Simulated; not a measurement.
# CH4BClFN: rigid torsion scan from a Python script

A script is to give a rigid torsion scan; the system is CH4BClFN. SMILES: CNB(F)Cl.

All numbers are computed with an electronic-structure code through its Python package. Level of theory: r2SCAN0/def2-SVP.

### Step 1. The structure

Bond lengths: C1–N2 1.413 Å, N2–B3 1.519 Å, B3–F4 1.526 Å, B3–Cl5 1.838 Å, C1–H6 1.188 Å, C1–H7 1.093 Å, C1–H8 1.080 Å, N2–H9 1.091 Å. Angles: C1–N2–B3 109.5°, C1–N2–H9 110.4°, B3–N2–H9 107.5°, N2–C1–H6 110.6°, N2–C1–H7 113.7°, N2–C1–H8 110.8°, H6–C1–H7 107.4°, H6–C1–H8 103.9°, H7–C1–H8 110.1°, N2–B3–F4 120.3°, N2–B3–Cl5 122.3°, F4–B3–Cl5 116.7°.

No structure file is read: the coordinates are typed or built in the script.

### Step 2. The script

Contents of run_torsion.py:

```python
import warnings

import dft
from ase import Atoms

BASIS_SET = "def2-SVP"
XC = "r2scan0"
FMAX = 0.02


def main() -> None:
    warnings.simplefilter("ignore", dft.DeckWarning)

    atoms = Atoms(["C", "N", "B", "F", "Cl", "H", "H", "H", "H"], positions=[
        (-1.0185, -0.4635, -0.0453),
        (0.2042, -0.3841, 0.6576),
        (1.2532, 0.2704, -0.224),
        (2.5418, -0.4718, -0.5662),
        (1.1803, 2.0495, -0.6798),
        (-1.4277, 0.6238, -0.2945),
        (-0.947, -1.0097, -0.9896),
        (-1.7898, -0.8959, 0.5755),
        (0.0919, 0.2349, 1.5492),
    ])

    first = (
        dft.Crystal.molecule_from_ase(atoms).calculation()
        .basis(gaussian=BASIS_SET)
        .functional(XC)
        .relax(force_tolerance=FMAX, max_steps=80)
    )
    atoms.positions = first.run().report["positions_ang"]

    start = atoms.get_dihedral(0, 1, 2, 3)
    energies = {}
    for turn in range(0, 360, 40):
        turned = atoms.copy()
        turned.set_dihedral(0, 1, 2, 3, start + turn, indices=[2, 3, 4])
        calc = (
            dft.Crystal.molecule_from_ase(turned).calculation()
            .basis(gaussian=BASIS_SET)
            .functional(XC)
        )
        energies[round((start + turn) % 360)] = calc.run().report["free_energy_ev"]
    floor = min(energies.values())
    print("dihedral C0-N1-B2-F3 (deg)   E - E(min) (kJ/mol)")
    for angle, e in sorted(energies.items()):
        print(f"{angle:8d} {96.485332 * (e - floor):14.3f}  " + "#" * int(30 * (e - floor) / max(max(energies.values()) - floor, 1e-9)))


if __name__ == "__main__":
    main()
```

### Step 3. The calls as engine input

The package turns the script's settings into the engine's input (first run):

```yaml
crystal:
  periodic: [false, false, false]
  atoms:
    - { symbol: C, position_ang: [-1.0185, -0.4635, -0.0453] }
    - { symbol: "N", position_ang: [0.2042, -0.3841, 0.6576] }
    - { symbol: B, position_ang: [1.2532, 0.2704, -0.224] }
    - { symbol: F, position_ang: [2.5418, -0.4718, -0.5662] }
    - { symbol: Cl, position_ang: [1.1803, 2.0495, -0.6798] }
    - { symbol: H, position_ang: [-1.4277, 0.6238, -0.2945] }
    - { symbol: H, position_ang: [-0.947, -1.0097, -0.9896] }
    - { symbol: H, position_ang: [-1.7898, -0.8959, 0.5755] }
    - { symbol: H, position_ang: [0.0919, 0.2349, 1.5492] }
basis:
  gaussian:
    orbitals: def2-SVP
hamiltonian:
  xc: r2scan0
relax:
  f_tol: 0.02
  max_steps: 80
```

### Step 4. Launch

Run with:

```console
$ python run_torsion.py
```

The program printed:

```text
dihedral C0-N1-B2-F3 (deg)   E - E(min) (kJ/mol)
      40         38.479  ###########
      80        100.604  ##############################
     120         72.567  #####################
     160         11.100  ###
     200         11.155  ###
     240         72.740  #####################
     280        100.513  #############################
     320         38.317  ###########
     360          0.000
```

Wall time 2.9 min (1 thread of Arm Neoverse V1, shared host); peak memory 0.28 GiB.

### Step 5. The relaxation of run 0, step by step

Relaxation path:

```csv
step,E - E(step 1) (eV),largest force component (eV/Å)
1,0.0000,4.7603
2,-0.8338,2.6556
3,-1.1102,2.0291
4,-1.3328,0.3724
5,-1.4118,0.5451
6,-1.5180,0.9043
7,-1.6652,0.8611
8,-1.8216,1.0073
9,-1.9927,0.5124
10,-2.1186,0.3458
11,-2.1993,0.2232
12,-2.2283,0.1181
13,-2.2313,0.0652
14,-2.2316,0.0425
15,-2.2317,0.0037
```

Step 1 is the start.

Before: Bond lengths: C1–N2 1.413 Å, N2–B3 1.519 Å, B3–F4 1.526 Å, B3–Cl5 1.838 Å, C1–H6 1.188 Å, C1–H7 1.093 Å, C1–H8 1.080 Å, N2–H9 1.091 Å. Angles: C1–N2–B3 109.5°, C1–N2–H9 110.4°, B3–N2–H9 107.5°, N2–C1–H6 110.6°, N2–C1–H7 113.7°, N2–C1–H8 110.8°, H6–C1–H7 107.4°, H6–C1–H8 103.9°, H7–C1–H8 110.1°, N2–B3–F4 120.3°, N2–B3–Cl5 122.3°, F4–B3–Cl5 116.7°.

After: Bond lengths: C1–N2 1.441 Å, N2–B3 1.387 Å, B3–F4 1.325 Å, B3–Cl5 1.770 Å, C1–H6 1.098 Å, C1–H7 1.093 Å, C1–H8 1.098 Å, N2–H9 1.008 Å. Angles: C1–N2–B3 125.5°, C1–N2–H9 116.1°, B3–N2–H9 118.5°, N2–C1–H6 111.8°, N2–C1–H7 109.2°, N2–C1–H8 111.7°, H6–C1–H7 107.9°, H6–C1–H8 108.1°, H7–C1–H8 107.9°, N2–B3–F4 121.0°, N2–B3–Cl5 120.8°, F4–B3–Cl5 118.2°.

Run 0 is this relaxation; the runs after it count from 1.

### Step 6. The runs side by side

The 9 runs, in the order started:

| run | turn (°) | energy from run 1 (eV) | SCF cycles | CPU time (s) |
| --- | --- | --- | --- | --- |
| 1 | 0 | 0.0000 | 16 | 5.7 |
| 2 | 40 | 0.3988 | 17 | 5.7 |
| 3 | 80 | 1.0427 | 15 | 5.4 |
| 4 | 120 | 0.7521 | 17 | 5.9 |
| 5 | 160 | 0.1150 | 17 | 5.8 |
| 6 | 200 | 0.1156 | 17 | 5.8 |
| 7 | 240 | 0.7539 | 17 | 5.8 |
| 8 | 280 | 1.0417 | 15 | 5.4 |
| 9 | 320 | 0.3971 | 17 | 5.8 |

### Step 7. Summary of results

| quantity | value |
| --- | --- |
| runs compared | 9 |
| range of energy | 1.043 eV |
| lowest point, turn (°) | 0 |

The lowest point lies at a turn of 0°, the highest 1.043 eV (100.6 kJ/mol) above it at 80°. The grid can miss the true lowest and highest points, and the rest of the molecule is held rigid. Run 0: After 14 moves the largest shift is 1.677 Å, of atom 5 (Cl). So large a move can change the bonding: the results belong to the relaxed structure. The scan is rigid and the energies are electronic, in a modest basis. With rigid groups the curve can differ much from the relaxed path, the start wasn't checked as a minimum of this torsion, and equivalent turns needn't return to the same energy.
